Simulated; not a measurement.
# 96-atom supercell of fluorite CaF2 with displaced atoms, biaxial strain -2.8 %

Wanted: forces and gap of one displaced snapshot at several levels (PBEsol, HSE06 and r²SCAN).

All numbers are computed with an electronic-structure code (PAW, plane waves).

### Step 1. The system as built

96 atoms (64 F, 32 Ca); a = 10.539 Å, b = 10.539 Å, c = 10.843 Å, α = 90.00°, β = 90.00°, γ = 90.00°. All atoms were shaken off their sites by about 0.08 Å along each axis.

The runs, in order: (2) PBEsol single point at the Γ point alone, on 7 threads of Arm Neoverse-V2; (3) HSE06 single point at the Γ point alone, on 7 threads of Arm Neoverse-V2; (4) r²SCAN single point at the Γ point alone, on 7 threads of Arm Neoverse-V2.

### Step 2. Single point with PBEsol

The input, in.yaml:

```yaml
crystal:
  lattice:
    - [10.539081, 0.000000, 0.000000]
    - [0.000000, 10.539081, 0.000000]
    - [0.000000, 0.000000, 10.842676]
  atoms:
    - { symbol: F, position: [0.380636, 0.121579, 0.128599] }
    - { symbol: F, position: [0.370484, 0.112623, 0.619530] }
    - { symbol: F, position: [0.373061, 0.623057, 0.133545] }
    - { symbol: F, position: [0.376440, 0.627342, 0.622860] }
    - { symbol: F, position: [0.877527, 0.119709, 0.134269] }
    - { symbol: F, position: [0.883337, 0.126368, 0.625186] }
    - { symbol: F, position: [0.886950, 0.620977, 0.122460] }
    - { symbol: F, position: [0.875584, 0.604900, 0.616031] }
    - { symbol: F, position: [0.127216, 0.376634, 0.137587] }
    - { symbol: F, position: [0.135595, 0.388691, 0.623214] }
    - { symbol: F, position: [0.120021, 0.870259, 0.123942] }
    - { symbol: F, position: [0.128317, 0.870711, 0.622093] }
    - { symbol: F, position: [0.611353, 0.376046, 0.122790] }
    - { symbol: F, position: [0.615820, 0.369810, 0.630315] }
    - { symbol: F, position: [0.626626, 0.880696, 0.130806] }
    - { symbol: F, position: [0.613740, 0.867751, 0.620459] }
    - { symbol: F, position: [0.126034, 0.128391, 0.387152] }
    - { symbol: F, position: [0.132678, 0.131545, 0.876421] }
    - { symbol: F, position: [0.130646, 0.641171, 0.375536] }
    - { symbol: F, position: [0.123055, 0.628926, 0.878065] }
    - { symbol: F, position: [0.619036, 0.112821, 0.367648] }
    - { symbol: F, position: [0.632170, 0.131029, 0.869649] }
    - { symbol: F, position: [0.634884, 0.627996, 0.373499] }
    - { symbol: F, position: [0.625550, 0.624011, 0.872647] }
    - { symbol: F, position: [0.120356, 0.120601, 0.129741] }
    - { symbol: F, position: [0.134684, 0.129256, 0.632683] }
    - { symbol: F, position: [0.113953, 0.624045, 0.132283] }
    - { symbol: F, position: [0.141086, 0.631444, 0.606192] }
    - { symbol: F, position: [0.626728, 0.131184, 0.121301] }
    - { symbol: F, position: [0.631628, 0.128015, 0.627912] }
    - { symbol: F, position: [0.619499, 0.632621, 0.135987] }
    - { symbol: F, position: [0.614874, 0.634520, 0.622186] }
    - { symbol: F, position: [0.366329, 0.387015, 0.379346] }
    - { symbol: F, position: [0.391898, 0.367113, 0.876745] }
    - { symbol: F, position: [0.380620, 0.879028, 0.382287] }
    - { symbol: F, position: [0.370891, 0.881904, 0.867628] }
    - { symbol: F, position: [0.868363, 0.370337, 0.376530] }
    - { symbol: F, position: [0.870865, 0.368831, 0.872263] }
    - { symbol: F, position: [0.868460, 0.868839, 0.367743] }
    - { symbol: F, position: [0.874715, 0.869345, 0.884197] }
    - { symbol: F, position: [0.366839, 0.388427, 0.130482] }
    - { symbol: F, position: [0.374479, 0.373160, 0.630748] }
    - { symbol: F, position: [0.373430, 0.863893, 0.123403] }
    - { symbol: F, position: [0.374479, 0.866048, 0.618681] }
    - { symbol: F, position: [0.877873, 0.383419, 0.129677] }
    - { symbol: F, position: [0.869019, 0.370585, 0.636436] }
    - { symbol: F, position: [0.863638, 0.870452, 0.114231] }
    - { symbol: F, position: [0.863558, 0.882109, 0.622070] }
    - { symbol: F, position: [0.370055, 0.121864, 0.367118] }
    - { symbol: F, position: [0.390142, 0.139766, 0.867671] }
    - { symbol: F, position: [0.370998, 0.623335, 0.372532] }
    - { symbol: F, position: [0.371820, 0.623171, 0.867620] }
    - { symbol: F, position: [0.878592, 0.125563, 0.375116] }
    - { symbol: F, position: [0.876585, 0.140645, 0.874475] }
    - { symbol: F, position: [0.879159, 0.630307, 0.371427] }
    - { symbol: F, position: [0.878854, 0.619022, 0.881682] }
    - { symbol: F, position: [0.120653, 0.386169, 0.386880] }
    - { symbol: F, position: [0.121024, 0.377538, 0.875545] }
    - { symbol: F, position: [0.129909, 0.883505, 0.375611] }
    - { symbol: F, position: [0.121602, 0.884518, 0.868888] }
    - { symbol: F, position: [0.635319, 0.375628, 0.372950] }
    - { symbol: F, position: [0.629015, 0.371487, 0.869442] }
    - { symbol: F, position: [0.630947, 0.868151, 0.377351] }
    - { symbol: F, position: [0.626612, 0.874034, 0.875734] }
    - { symbol: Ca, position: [0.998484, 0.996664, 0.996750] }
    - { symbol: Ca, position: [0.995754, 0.991358, 0.491615] }
    - { symbol: Ca, position: [0.002571, 0.506246, 0.992179] }
    - { symbol: Ca, position: [0.991380, 0.492940, 0.495172] }
    - { symbol: Ca, position: [0.495281, 0.999752, 0.994483] }
    - { symbol: Ca, position: [0.507675, 0.002906, 0.488847] }
    - { symbol: Ca, position: [0.494163, 0.508396, 0.002250] }
    - { symbol: Ca, position: [0.498765, 0.503039, 0.490298] }
    - { symbol: Ca, position: [0.248845, 0.257211, 0.979584] }
    - { symbol: Ca, position: [0.243139, 0.253405, 0.501233] }
    - { symbol: Ca, position: [0.250298, 0.749815, 0.009919] }
    - { symbol: Ca, position: [0.264833, 0.744343, 0.510463] }
    - { symbol: Ca, position: [0.744395, 0.237669, 0.008554] }
    - { symbol: Ca, position: [0.750547, 0.251769, 0.500301] }
    - { symbol: Ca, position: [0.732013, 0.762540, 0.005400] }
    - { symbol: Ca, position: [0.756472, 0.753830, 0.489691] }
    - { symbol: Ca, position: [0.250359, 0.995779, 0.247595] }
    - { symbol: Ca, position: [0.266960, 0.994366, 0.766157] }
    - { symbol: Ca, position: [0.250880, 0.521085, 0.256795] }
    - { symbol: Ca, position: [0.247473, 0.497724, 0.751577] }
    - { symbol: Ca, position: [0.748712, 0.990860, 0.237848] }
    - { symbol: Ca, position: [0.747697, 0.995205, 0.747868] }
    - { symbol: Ca, position: [0.746904, 0.495742, 0.258404] }
    - { symbol: Ca, position: [0.758257, 0.491707, 0.747943] }
    - { symbol: Ca, position: [0.995769, 0.248652, 0.243448] }
    - { symbol: Ca, position: [0.986151, 0.252183, 0.745743] }
    - { symbol: Ca, position: [0.013255, 0.748431, 0.238829] }
    - { symbol: Ca, position: [0.999104, 0.753609, 0.753025] }
    - { symbol: Ca, position: [0.500009, 0.247783, 0.251318] }
    - { symbol: Ca, position: [0.508923, 0.260527, 0.747628] }
    - { symbol: Ca, position: [0.502325, 0.762885, 0.249958] }
    - { symbol: Ca, position: [0.502599, 0.745238, 0.754258] }
kpoints:
  mp_grid: { grid: [1, 1, 1] }
hamiltonian:
  xc: pbesol
scf:
  occupations: { method: fermi_dirac, width: 0.01 }
output:
  forces: true
  eigenvalues: true
  stress: true
  populations: true
  eigenstates: { kpoints: [[0, 0, 0]], e_range: [-6.0, 6.0], localisation: true }
```

The run is started by

```
$ dft run in.yaml --threads 7 --pin off --max-ram 13300MiB --runs-dir r --events-out ev --progress --plain
```

The log of this run was not kept. Its report gave:

| item | value |
| --- | --- |
| plane waves | 23545 |
| k points | 1 |
| bands | 480 |
| electrons | 768 |
| SCF iterations | 9 |
| free energy (eV) | -108819.8129 |
| E at zero smearing (eV) | -108819.8129 |
| Fermi energy (eV) | 8.109 |
| largest force (eV/Å) | 4.777 on atom 82 |
| pressure (GPa) | 8.03 |

Run time: 63 s. Hardware: 7 threads of Arm Neoverse-V2, shared host; peak memory 3.3 GiB.

Spacing of the frontier levels at the Γ point alone: 6.38 eV (4.918 to 11.299 eV).

The states next to the gap (eigenstates.tsv), from the top filled level:

| level (eV) | spin | filling | atoms sharing it | main element | its share | largest atom |
| --- | --- | --- | --- | --- | --- | --- |
| -0.39 | both | 2.00 | 8.8 | F | 0.98 | F44 (0.24) |
| -0.33 | both | 2.00 | 3.4 | F | 0.97 | F26 (0.52) |
| -0.27 | both | 2.00 | 5.1 | F | 0.98 | F2 (0.32) |
| -0.25 | both | 2.00 | 3.6 | F | 0.98 | F9 (0.40) |
| -0.08 | both | 2.00 | 5.2 | F | 0.98 | F26 (0.33) |
| 0.00 | both | 2.00 | 2.8 | F | 0.98 | F26 (0.48) |
| 6.38 | both | 0.00 | 61.9 | F | 0.72 | – |
| 6.56 | both | 0.00 | 14.1 | Ca | 0.51 | Ca69 (0.18) |

Forces on the displaced atoms, rms: F 1.18, Ca 1.84 eV/Å; the largest is 4.78 eV/Å.

### Step 3. Single point with HSE06

Changes to in.yaml since step 2:

```diff
@@ -105,3 +105,3 @@
 hamiltonian:
-  xc: pbesol
+  xc: hse06
 scf:
@@ -111,3 +111,2 @@
   eigenvalues: true
-  stress: true
   populations: true
```

The run is started by

```
$ dft run in.yaml --threads 7 --pin off --max-ram 13300MiB --runs-dir r --events-out ev --progress --plain
```

From the report of the run (the log itself wasn't saved):

| item | value |
| --- | --- |
| plane waves | 23545 |
| k points | 1 |
| bands | 480 |
| electrons | 768 |
| SCF iterations | 14 |
| outer exchange loops | 2 |
| free energy (eV) | -110081.4519 |
| E at zero smearing (eV) | -110081.4519 |
| Fermi energy (eV) | 7.773 |
| largest force (eV/Å) | 5.056 on atom 82 |

Wall time 18 min (7 threads of Arm Neoverse-V2, shared host); peak memory 9.9 GiB.

At the Γ point alone the filled levels end at 3.467 eV and the empty ones begin at 12.079 eV, a spacing of 8.61 eV.

Frontier states and how far they spread:

| level (eV) | spin | filling | atoms sharing it | main element | its share | largest atom |
| --- | --- | --- | --- | --- | --- | --- |
| -0.40 | both | 2.00 | 8.2 | F | 0.98 | F44 (0.25) |
| -0.33 | both | 2.00 | 3.4 | F | 0.98 | F26 (0.51) |
| -0.28 | both | 2.00 | 4.0 | F | 0.98 | F9 (0.38) |
| -0.27 | both | 2.00 | 5.3 | F | 0.98 | F2 (0.32) |
| -0.08 | both | 2.00 | 5.1 | F | 0.98 | F26 (0.34) |
| 0.00 | both | 2.00 | 2.7 | F | 0.98 | F26 (0.49) |
| 8.61 | both | 0.00 | 63.7 | F | 0.74 | – |
| 8.88 | both | 0.00 | 15.6 | F | 0.52 | Ca69 (0.17) |

Forces on the displaced atoms, rms: F 1.26, Ca 1.96 eV/Å; the largest is 5.06 eV/Å.

Against PBEsol, the force components have a slope of 1.068 and differ by 0.057 eV/Å rms.

### Step 4. r²SCAN on the same atoms

Changes to in.yaml since step 3:

```diff
@@ -105,3 +105,3 @@
 hamiltonian:
-  xc: hse06
+  xc: r2scan
 scf:
```

The run is started by

```
$ dft run in.yaml --threads 7 --pin off --max-ram 13300MiB --runs-dir r --events-out ev --progress --plain
```

Only the run's report was kept, not its log:

| item | value |
| --- | --- |
| plane waves | 30535 |
| k points | 1 |
| bands | 480 |
| electrons | 768 |
| SCF iterations | 8 |
| free energy (eV) | -110330.0640 |
| E at zero smearing (eV) | -110330.0640 |
| Fermi energy (eV) | 8.064 |
| largest force (eV/Å) | 5.114 on atom 82 |

It took 84 s on 7 threads of Arm Neoverse-V2, shared host; peak memory 5.2 GiB.

At the Γ point alone the filled levels end at 4.495 eV and the empty ones begin at 11.633 eV, a spacing of 7.14 eV.

Frontier states and how far they spread:

| level (eV) | spin | filling | atoms sharing it | main element | its share | largest atom |
| --- | --- | --- | --- | --- | --- | --- |
| -0.33 | both | 2.00 | 3.2 | F | 0.98 | F26 (0.53) |
| -0.28 | both | 2.00 | 5.3 | F | 0.98 | F2 (0.32) |
| -0.27 | both | 2.00 | 3.8 | F | 0.98 | F9 (0.39) |
| -0.08 | both | 2.00 | 5.1 | F | 0.98 | F26 (0.34) |
| 0.00 | both | 2.00 | 2.7 | F | 0.98 | F26 (0.50) |
| 7.14 | both | 0.00 | 49.3 | F | 0.70 | – |
| 7.21 | both | 0.00 | 14.5 | F | 0.50 | Ca69 (0.17) |
| 7.54 | both | 0.00 | 29.1 | F | 0.55 | Ca69 (0.14) |

Root-mean-square force by element: F 1.27, Ca 1.99 eV/Å; the largest is 5.11 eV/Å.

Against PBEsol, the force components have a slope of 1.084 and differ by 0.073 eV/Å rms.

### Step 5. What came out

```
 level                    time  top filled to lowest empty (eV)  pressure (GPa)  force change (eV/Å rms)
PBEsol    63 s (7 CPU threads)                             6.38            8.03                        0
 HSE06  18 min (7 CPU threads)                             8.61               -                    0.057
r²SCAN    84 s (7 CPU threads)                             7.14               -                    0.073
```

At the same k points, PBEsol gives a spacing 2.23 eV smaller and r²SCAN gives a spacing 1.47 eV smaller than the 8.61 eV of HSE06. The HSE06 single point took about 17 times as long as the PBEsol one on the same kind of device. HSE06 forces are 7 % stiffer than those of PBEsol by the slope, and differ by 0.06 eV/Å rms. With one k point the spacing samples only the states that fold onto it, so it can exceed the gap over the zone.
